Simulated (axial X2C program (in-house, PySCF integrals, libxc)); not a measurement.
**HgLi: from the state search to constants**

Aim: find the lowest determinant of HgLi, scan the bond at several levels and fit the constants, once spin-free and once with spin–orbit coupling.

Program: an in-house X2C program for linear molecules on PySCF integrals. Level of theory: all-electron X2C, Hg dyall-cv3z, Li dyall-cv3z. These are calculated values, not measurements.

### Step 1. Input

task.json reads:

```json
{"zs": [80, 3], "q": 0, "bas": ["dyall-cv3z", "dyall-cv3z"], "levels": ["PBE0", "HF", "r2SCAN"], "cc": true, "r0": 2.66, "thr": -2.0, "nmax": 90, "npts": 10, "nst": 2, "ntry": 6}
```

Keys: zs atomic numbers; q charge; bas basis sets; levels methods (HF also brings MP2); cc coupled cluster on or off; r0 starting distance in Å; thr threshold in hartree for freezing inner shells (an s shell follows its p shell); nmax most natural virtual spinors; npts points asked for on the curve; nst determinants followed; ntry starts of the search.

Command:

```sh
$ python so2c.py task.json out
```

Spin-free means the one-electron spin-free X2C Hamiltonian; two-component (2c) means X2C with spin–orbit coupling and atomic mean-field two-electron Coulomb and Gaunt terms. Basis: Hg dyall-cv3z contracted to [13s14p9d6f4g], Li dyall-cv3z contracted to [7s8p2d]; Gaussian nuclei, density fitting. Masses: Hg 201.971 u, Li 7.016 u.

Notation: σ, π±, δ± give the projection m of an orbital's angular momentum (0, ±1, ±2), α and β its spin, Λ and M_S the sums; ω is the projection of a spinor's total angular momentum and Ω the sum. Logs are in hartree.

The results follow Hamiltonian by Hamiltonian and level by level.

### Step 2. Which state to follow

PBE0 moves the distance from 2.660 Å to 2.941 Å and compares determinants there.

Spin-free determinants:

```json
{"ΔE (eV)": "0.00", "state": "M_S = 1/2, Λ = 0", "open shells": "beyond closed shells: σα"}
{"ΔE (eV)": "1.26", "state": "M_S = 1/2, Λ = 1", "open shells": "beyond closed shells: π+α"}
{"ΔE (eV)": "4.74", "state": "M_S = 3/2, Λ = 1", "open shells": "beyond closed shells: 2 × σα, π+α"}
{"ΔE (eV)": "5.36", "state": "M_S = 3/2, Λ = 0", "open shells": "beyond closed shells: 3 × σα"}
{"ΔE (eV)": "5.54", "state": "M_S = 1/2, Λ = 1", "open shells": "beyond closed shells: 2 × σα, π+β"}
```

Two-component determinants:

| ΔE (eV) | state | open shells |
| --- | --- | --- |
| 0.00 | Ω = 1/2 | excess of +ω over −ω: ω = 1/2 |
| 1.34 | Ω = 3/2 | excess of +ω over −ω: ω = 3/2 |
| 4.90 | Ω = 5/2 | excess of +ω over −ω: 2 × ω = 1/2, ω = 3/2 |
| 5.10 | Ω = 3/2 | excess of +ω over −ω: 3 × ω = 1/2 |
| 5.62 | Ω = 1/2 | excess of +ω over −ω: 2 × ω = -1/2, ω = 3/2 |

### Step 3. PBE0, spin-free

State followed: M_S = 1/2, Λ = 0 (beyond closed shells: σα). The scan is laid around 2.941 Å, a first estimate of the minimum, and this SCF restarts from the orbitals of the search.

The SCF at the reference distance of 2.941 Å:

```text
spin-free X2C-1e  PBE0
basis functions 219  fitting functions 1038  grid points 5086
iter        total energy     max residual
   1     -19633.282765032     4.47e-05
   2     -19633.282765045     2.28e-05
   3     -19633.282765051     2.31e-05
   4     -19633.282765052     1.02e-05
converged
one-electron -26986.01590220  Coulomb 7689.38824965  exact exchange -93.52732963  xc functional -286.31123429  nuclear repulsion 43.18345142
```

Along the bond, energies from the lowest point:

| R (Å) | E (eV) | μ (D) | HOMO (eV) | LUMO (eV) | iterations |
| --- | --- | --- | --- | --- | --- |
| 2.559 | 0.0883 | -0.01 | -3.50 | -1.42 | 19 |
| 2.676 | 0.0380 | 0.08 | -3.54 | -1.45 | 13 |
| 2.764 | 0.0168 | 0.13 | -3.57 | -1.47 | 12 |
| 2.853 | 0.0049 | 0.18 | -3.60 | -1.48 | 11 |
| 2.941 | 0.0000 | 0.22 | -3.63 | -1.50 | 4 |
| 3.044 | 0.0008 | 0.26 | -3.66 | -1.51 | 11 |
| 3.147 | 0.0056 | 0.29 | -3.68 | -1.51 | 10 |
| 3.279 | 0.0161 | 0.32 | -3.71 | -1.51 | 10 |
| 3.441 | 0.0314 | 0.35 | -3.75 | -1.50 | 11 |
| 3.676 | 0.0549 | 0.36 | -3.78 | -1.47 | 11 |

Dipoles are positive if Li is the positive end.

Outer orbitals at the reference distance:

| symmetry | occupied | ε (eV) | atomic character |
| --- | --- | --- | --- |
| σα | yes | -11.99 | 99% Hg d |
| π+α | yes | -11.93 | 100% Hg d |
| π-α | yes | -11.93 | 100% Hg d |
| σβ | yes | -11.92 | 99% Hg d |
| δ-α | yes | -11.90 | 100% Hg d |
| δ+α | yes | -11.90 | 100% Hg d |
| π+β | yes | -11.90 | 100% Hg d |
| π-β | yes | -11.90 | 100% Hg d |
| δ+β | yes | -11.89 | 100% Hg d |
| δ-β | yes | -11.89 | 100% Hg d |
| σα | yes | -8.06 | 76% Hg s, 11% Li p, 10% Li s |
| σβ | yes | -7.83 | 77% Hg s, 12% Li p, 8% Li s |
| σα | yes | -3.63 | 59% Li s, 31% Hg p, 5% Li p |
| σβ | no | -1.50 | 55% Hg p, 38% Li s, 4% Hg s |
| π-α | no | -1.26 | 57% Li p, 42% Hg p |
| π+α | no | -1.26 | 57% Li p, 42% Hg p |
| σα | no | -1.17 | 44% Li p, 39% Hg p, 14% Li s |

PBE0 fields in the half plane through the axis: z from -2.4 to 5.1 Å across, distance from the axis 0.15 to 2.25 Å upwards; Hg lies at z = 0 and Li at z = 2.941 Å; the ELF is damped to zero where the density is low.

log10 density (e/bohr³). Ten even steps from '0' (-4.17 ) to '9' (1.90 ):
```
00011111111111111111111110
00111222222222222222211111
01122233333222222222222111
11223334443332222222222211
11233445554433332222222221
12234456665443333333222221
12334567776543333554322221
12334568986544334675332222
```

ELF. Ten even steps from '0' (0.00 ) to '9' (1.00 ):
```
00000111110000146888886420
00012222221111258999999752
00223333322222368999999985
02333333333323478889999997
13433333333333563113899998
24433345554334520000189999
34433356465334400895029999
34433463336434403999109999
```

Re = 2.980 Å, ωe = 148.6 cm⁻¹, Be = 0.2799 cm⁻¹, De = 0.150 eV, μ = 0.23 D.

### Step 4. HF, spin-free

The SCF at the reference distance of 2.941 Å:

```text
spin-free X2C-1e  HF
basis functions 219  fitting functions 1038  grid points 5086
iter        total energy     max residual
   1     -19627.553519658     1.33e+00
   2     -19627.589277243     1.73e-02
   3     -19627.590351037     8.20e-02
   4     -19627.591100721     1.07e-02
   5     -19627.591170837     1.91e-03
   6     -19627.591226904     6.23e-03
   7     -19627.591235741     2.59e-03
   8     -19627.591237758     1.31e-04
   9     -19627.591238179     5.21e-04
  10     -19627.591238541     5.14e-04
  11     -19627.591238709     1.26e-04
  12     -19627.591238737     2.24e-05
  13     -19627.591238740     2.27e-05
  14     -19627.591238740     4.85e-06
  15     -19627.591238740     8.91e-07
converged
one-electron -26987.28328169  Coulomb 7690.80396142  exact exchange -374.29536990  xc functional 0.00000000  nuclear repulsion 43.18345142
```

No constants are quoted: the lowest point is the long end of the scan.

### Step 5. r2SCAN, spin-free

The SCF at the reference distance of 2.941 Å:

```text
spin-free X2C-1e  r2SCAN
basis functions 219  fitting functions 1038  grid points 5086
iter        total energy     max residual
   1     -19633.567561747     4.25e-01
   2     -19633.571642155     6.16e-03
   3     -19633.571760017     9.44e-03
   4     -19633.571782163     1.66e-03
   5     -19633.571787391     2.12e-03
   6     -19633.571788415     2.84e-04
   7     -19633.571788491     6.91e-04
   8     -19633.571788671     1.04e-05
   9     -19633.571788672     2.86e-06
converged
one-electron -26985.70441772  Coulomb 7689.07474995  exact exchange 0.00000000  xc functional -380.12557231  nuclear repulsion 43.18345142
```

Re = 2.924 Å, ωe = 164.4 cm⁻¹, Be = 0.2908 cm⁻¹, De = 0.221 eV, μ = 0.75 D.

### Step 6. Correlated methods, spin-free

Correlated methods: 13 electrons correlated (frozen shells, counted by type: Hg 5 s, 4 p, 2 d, 1 f; Li 1 s), 261 virtual spinors in MP2, 89 natural virtuals in coupled cluster.

Output of the correlated part at 2.941 Å:

```text
correlated 13  virtual 261  natural virtual 89  E(MP2) -0.448378687  MP2 remainder -0.018391750
iter   CCSD correlation   residual
   1     -0.385010358   1.28e-01
   2     -0.396417253   4.07e-02
   3     -0.397657675   1.63e-02
   4     -0.397653178   4.54e-03
   5     -0.397703366   1.76e-03
   6     -0.397702267   5.36e-04
   7     -0.397699904   1.39e-04
   8     -0.397701353   6.28e-05
   9     -0.397699967   2.82e-05
  10     -0.397700223   9.76e-06
  11     -0.397700098   2.79e-06
  12     -0.397700156   9.13e-07
  13     -0.397700154   2.77e-07
(T) -0.016903856  T1 0.0276  D1 0.0606  max T2 0.062
```

T1 in the output is the amplitude norm over the root of the electron number; divide by √2 for the Lee–Taylor value.

MP2: No constants are quoted: too few points lie around the minimum for a second fit to confirm the first.

CCSD: No constants are quoted: too few points lie around the minimum for a second fit to confirm the first.

CCSD(T): No constants are quoted: too few points lie around the minimum for a second fit to confirm the first.

### Step 7. A higher determinant, spin-free

State: M_S = 1/2, Λ = 1 (beyond closed shells: π+α).

Output at the reference distance:

```text
spin-free X2C-1e  PBE0
basis functions 219  fitting functions 1038  grid points 5086
iter        total energy     max residual
   1     -19633.236583328     6.41e-05
   2     -19633.236583379     1.84e-05
   3     -19633.236583385     9.18e-06
converged
one-electron -26986.22434594  Coulomb 7689.61068945  exact exchange -93.51964908  xc functional -286.28672924  nuclear repulsion 43.18345142
```

| R (Å) | E above the lowest PBE0 point (eV) |
| --- | --- |
| 2.559 | 1.043 |
| 2.676 | 1.094 |
| 2.764 | 1.144 |
| 2.853 | 1.199 |
| 2.941 | 1.257 |
| 3.044 | 1.325 |
| 3.147 | 1.391 |
| 3.279 | 1.472 |
| 3.441 | 1.561 |

No constants are quoted: the lowest point is the short end of the scan.

### Step 8. The spin-free curves together

Energy (eV) of the followed determinant, spin-free, from each level's lowest point:

| R (Å) | PBE0 | HF | MP2 | CCSD | CCSD(T) | r2SCAN |
| --- | --- | --- | --- | --- | --- | --- |
| 2.559 | 0.088 | 0.247 | 0.135 | n/a | n/a | 0.074 |
| 2.676 | 0.038 | 0.167 | 0.078 | n/a | n/a | 0.028 |
| 2.764 | 0.017 | 0.125 | 0.050 | 0.039 | 0.036 | 0.011 |
| 2.853 | 0.005 | 0.094 | 0.031 | 0.020 | 0.019 | 0.002 |
| 2.941 | 0.000 | 0.071 | 0.018 | 0.009 | 0.008 | 0.000 |
| 3.044 | 0.001 | 0.051 | 0.009 | 0.002 | 0.002 | 0.005 |
| 3.147 | 0.006 | 0.036 | 0.003 | 0.000 | 0.000 | 0.013 |
| 3.279 | 0.016 | 0.023 | 0.000 | 0.001 | 0.001 | 0.028 |
| 3.441 | 0.031 | 0.012 | 0.000 | n/a | n/a | 0.049 |
| 3.676 | 0.055 | 0.000 | 0.003 | n/a | n/a | 0.081 |

### Step 9. PBE0, 2c

State followed: Ω = 1/2 (excess of +ω over −ω: ω = 1/2). The scan is laid around 2.941 Å, a first estimate of the minimum, and this SCF restarts from the orbitals of the search.

Output at 2.941 Å:

```text
two-component X2C + atomic mean field  PBE0
basis functions 219  fitting functions 1038  grid points 5086
iter        total energy     max residual
   1     -19636.804513834     2.56e-05
   2     -19636.804513834     5.52e-06
converged
one-electron -26968.41790291  Coulomb 7686.77057881  exact exchange -93.51228987  xc functional -286.34085243  nuclear repulsion 43.18345142  atomic mean-field constant -18.48749884
```

Along the bond, energies from the lowest point:

| R (Å) | E (eV) | μ (D) | HOMO (eV) | LUMO (eV) | iterations |
| --- | --- | --- | --- | --- | --- |
| 2.559 | 0.0704 | 0.42 | -3.53 | -1.65 | 20 |
| 2.676 | 0.0268 | 0.45 | -3.57 | -1.63 | 14 |
| 2.764 | 0.0098 | 0.46 | -3.60 | -1.62 | 12 |
| 2.853 | 0.0016 | 0.48 | -3.62 | -1.62 | 11 |
| 2.941 | 0.0000 | 0.48 | -3.65 | -1.61 | 2 |
| 3.044 | 0.0041 | 0.49 | -3.67 | -1.61 | 11 |
| 3.147 | 0.0117 | 0.50 | -3.70 | -1.60 | 10 |
| 3.279 | 0.0253 | 0.50 | -3.73 | -1.59 | 10 |
| 3.441 | 0.0435 | 0.49 | -3.76 | -1.57 | 10 |
| 3.676 | 0.0702 | 0.48 | -3.79 | -1.54 | 11 |

Dipoles are positive if Li is the positive end.

Outer spinors at the reference distance:

```csv
ω,occupied,ε (eV),atomic character,λ mixture
1/2,yes,-13.01,100% Hg d,"58% π, 42% σ"
-1/2,yes,-13.01,100% Hg d,"60% π, 40% σ"
3/2,yes,-12.99,100% Hg d,"79% δ, 21% π"
-3/2,yes,-12.98,100% Hg d,"80% δ, 20% π"
1/2,yes,-11.20,99% Hg d,"58% σ, 42% π"
-1/2,yes,-11.18,99% Hg d,"60% σ, 40% π"
3/2,yes,-11.18,100% Hg d,"79% π, 21% δ"
5/2,yes,-11.15,100% Hg d,100% δ
-3/2,yes,-11.15,100% Hg d,"80% π, 20% δ"
-5/2,yes,-11.15,100% Hg d,100% δ
1/2,yes,-8.02,"76% Hg s, 11% Li p, 10% Li s",100% σ
-1/2,yes,-7.79,"76% Hg s, 12% Li p, 8% Li s",100% σ
1/2,yes,-3.65,"58% Li s, 32% Hg p, 5% Li p","99% σ, 1% π"
-1/2,no,-1.61,"59% Hg p, 25% Li s, 12% Li p","72% σ, 28% π"
1/2,no,-1.34,"48% Hg p, 37% Li p, 12% Li s","70% σ, 30% π"
-1/2,no,-1.28,"43% Hg p, 41% Li p, 14% Li s","72% π, 28% σ"
3/2,no,-1.17,"64% Li p, 36% Hg p",100% π
```

PBE0 fields in the half plane through the axis: z from -2.4 to 5.1 Å across, distance from the axis 0.15 to 2.25 Å upwards; Hg lies at z = 0 and Li at z = 2.941 Å; the ELF is damped to zero where the density is low.

log10 density (e/bohr³). Ten even steps from '0' (-4.17 ) to '9' (1.90 ):
```
00011111111111111111111100
00111222222222222222211111
01122233333222222222222111
11223334443332222222222211
11233445554433332222222221
12234456665443333333222221
12334567776543333454322221
12334568986544334675322221
```

ELF. Ten even steps from '0' (0.00 ) to '9' (1.00 ):
```
00000111110000146888876420
00012222221111258999998752
00223333322222368999999974
02333333333323478889999997
13433333333333563113899998
24433345554334520000189999
34433356465334500895029999
34433463336434403999109999
```

Re = 2.923 Å, ωe = 159.5 cm⁻¹, Be = 0.2911 cm⁻¹, De = 0.172 eV, μ = 0.48 D.

### Step 10. HF, 2c

Output at 2.941 Å:

```text
two-component X2C + atomic mean field  HF
basis functions 219  fitting functions 1038  grid points 5086
iter        total energy     max residual
   1     -19631.000531010     1.33e+00
   2     -19631.036597802     1.76e-02
   3     -19631.037708516     8.15e-02
   4     -19631.038469756     1.12e-02
   5     -19631.038556940     2.48e-03
   6     -19631.038637147     7.87e-03
   7     -19631.038652911     3.60e-03
   8     -19631.038658686     2.53e-04
   9     -19631.038660935     1.44e-03
  10     -19631.038662861     1.39e-03
  11     -19631.038663584     4.19e-04
  12     -19631.038663748     7.42e-05
  13     -19631.038663786     1.32e-04
  14     -19631.038663806     5.80e-05
  15     -19631.038663814     1.05e-05
  16     -19631.038663817     2.57e-05
  17     -19631.038663818     1.26e-05
  18     -19631.038663818     1.61e-06
converged
one-electron -26969.65884008  Coulomb 7688.15869527  exact exchange -374.23447158  xc functional 0.00000000  nuclear repulsion 43.18345142  atomic mean-field constant -18.48749884
```

No constants are quoted: the lowest point is the long end of the scan.

### Step 11. r2SCAN, 2c

The SCF at the reference distance of 2.941 Å:

```text
two-component X2C + atomic mean field  r2SCAN
basis functions 219  fitting functions 1038  grid points 5086
iter        total energy     max residual
   1     -19637.011765450     4.23e-01
   2     -19637.016307152     6.19e-03
   3     -19637.016423937     8.28e-03
   4     -19637.016445260     1.51e-03
   5     -19637.016450562     1.85e-03
   6     -19637.016451536     2.28e-04
   7     -19637.016451618     6.04e-04
   8     -19637.016451792     9.38e-06
   9     -19637.016451794     3.16e-06
converged
one-electron -26968.09931211  Coulomb 7686.44994981  exact exchange 0.00000000  xc functional -380.06304207  nuclear repulsion 43.18345142  atomic mean-field constant -18.48749884
```

Re = 2.875 Å, ωe = 175.0 cm⁻¹, ωexe = 3.08 cm⁻¹, Be = 0.3009 cm⁻¹, De = 0.249 eV, μ = 1.00 D.

### Step 12. MP2 and beyond, 2c

Correlated methods: 13 electrons correlated (frozen shells, counted by type: Hg 5 s, 4 p, 2 d, 1 f; Li 1 s), 261 virtual spinors in MP2, 90 natural virtuals in coupled cluster.

Output of the correlated part at 2.941 Å:

```text
correlated 13  virtual 261  natural virtual 90  E(MP2) -0.448426827  MP2 remainder -0.018003130
iter   CCSD correlation   residual
   1     -0.385568435   1.29e-01
   2     -0.397128615   4.24e-02
   3     -0.398491093   1.79e-02
   4     -0.398508441   5.34e-03
   5     -0.398576129   2.00e-03
   6     -0.398577283   5.89e-04
   7     -0.398575505   1.49e-04
   8     -0.398577501   6.20e-05
   9     -0.398576532   2.94e-05
  10     -0.398576853   1.20e-05
  11     -0.398576740   5.15e-06
  12     -0.398576840   2.19e-06
  13     -0.398576837   7.62e-07
(T) -0.017000844  T1 0.0296  D1 0.0680  max T2 0.067
```

MP2: No constants are quoted: too few points lie around the minimum for a second fit to confirm the first.

CCSD: No constants are quoted: too few points lie around the minimum for a second fit to confirm the first.

CCSD(T): No constants are quoted: too few points lie around the minimum for a second fit to confirm the first.

### Step 13. A higher determinant, 2c

State: Ω = 3/2 (excess of +ω over −ω: ω = 3/2).

Output at the reference distance:

```text
two-component X2C + atomic mean field  PBE0
basis functions 219  fitting functions 1038  grid points 5086
iter        total energy     max residual
   1     -19636.755191004     3.33e-05
   2     -19636.755191004     5.66e-06
converged
one-electron -26968.05765003  Coulomb 7686.42494580  exact exchange -93.50428439  xc functional -286.31415495  nuclear repulsion 43.18345142  atomic mean-field constant -18.48749884
```

| R (Å) | E above the lowest PBE0 point (eV) |
| --- | --- |
| 2.559 | 1.156 |
| 2.676 | 1.198 |
| 2.764 | 1.242 |
| 2.853 | 1.290 |
| 2.941 | 1.342 |
| 3.044 | 1.404 |
| 3.147 | 1.464 |
| 3.279 | 1.538 |
| 3.441 | 1.618 |

No constants are quoted: the lowest point is the short end of the scan.

### Step 14. The 2c curves together

Energy (eV) of the followed determinant, 2c, from each level's lowest point:

| R (Å) | PBE0 | HF | MP2 | CCSD | CCSD(T) | r2SCAN |
| --- | --- | --- | --- | --- | --- | --- |
| 2.559 | 0.070 | 0.220 | 0.122 | n/a | n/a | 0.060 |
| 2.676 | 0.027 | 0.146 | 0.071 | 0.051 | 0.049 | 0.019 |
| 2.764 | 0.010 | 0.108 | 0.046 | 0.028 | 0.026 | 0.005 |
| 2.853 | 0.002 | 0.080 | 0.029 | 0.013 | 0.012 | 0.000 |
| 2.941 | 0.000 | 0.060 | 0.017 | 0.005 | 0.004 | 0.001 |
| 3.044 | 0.004 | 0.042 | 0.009 | 0.000 | 0.000 | 0.009 |
| 3.147 | 0.012 | 0.030 | 0.004 | 0.000 | 0.000 | 0.020 |
| 3.279 | 0.025 | 0.019 | 0.001 | 0.003 | 0.003 | 0.039 |
| 3.441 | 0.043 | 0.010 | 0.000 | n/a | n/a | 0.063 |
| 3.676 | 0.070 | 0.000 | 0.003 | n/a | n/a | 0.099 |

The whole job took 2.6 min on 1 thread of Arm Neoverse V2, shared host; peak memory 0.85 GiB.

### Step 15. Results

Lowest determinant that the search found at its distance, spin-free: M_S = 1/2, Λ = 0 (beyond closed shells: σα).

Lowest determinant that the search found at its distance, 2c: Ω = 1/2 (excess of +ω over −ω: ω = 1/2).

```tsv
Hamiltonian	level	Re (Å)	ωe (cm⁻¹)	De (eV)	μ (D)
spin-free	PBE0	2.980	148.6	0.150	0.23
spin-free	r2SCAN	2.924	164.4	0.221	0.75
2c	PBE0	2.923	159.5	0.172	0.48
2c	r2SCAN	2.875	175.0	0.249	1.00
```

Dipoles are positive if Li is the positive end. No constants: spin-free HF (the lowest point is the long end of the scan); spin-free MP2 (too few points lie around the minimum for a second fit to confirm the first); spin-free CCSD (too few points lie around the minimum for a second fit to confirm the first); spin-free CCSD(T) (too few points lie around the minimum for a second fit to confirm the first); 2c HF (the lowest point is the long end of the scan); 2c MP2 (too few points lie around the minimum for a second fit to confirm the first); 2c CCSD (too few points lie around the minimum for a second fit to confirm the first); 2c CCSD(T) (too few points lie around the minimum for a second fit to confirm the first).

Time per point (s) on 1 thread of Arm Neoverse V2, shared host (2c runs); the times are rough: PBE0 0.9, r2SCAN 0.75.

In words: At PBE0, going from spin-free to two-component changes Re by -58 mÅ, ωe by +7.3 %; at least one of these shifts is too large to ignore. De moves by +0.02 eV; both De rest on single-determinant atoms, which can miss part of an open shell's spin–orbit lowering.

De refers to Hg + Li, each in the lowest determinant found, which need not be this curve's own limit. Each curve is one determinant whose occupation by symmetry is held fixed; it was picked as the lowest of a PBE0 search that is not exhaustive. De is counted from the lowest determinant-based energies of the atoms at the same level, without counterpoise correction. Density functionals use the spin component along the axis (collinear). The meta-GGAs lack a current-density term, which matters for open shells with orbital currents, atoms included.
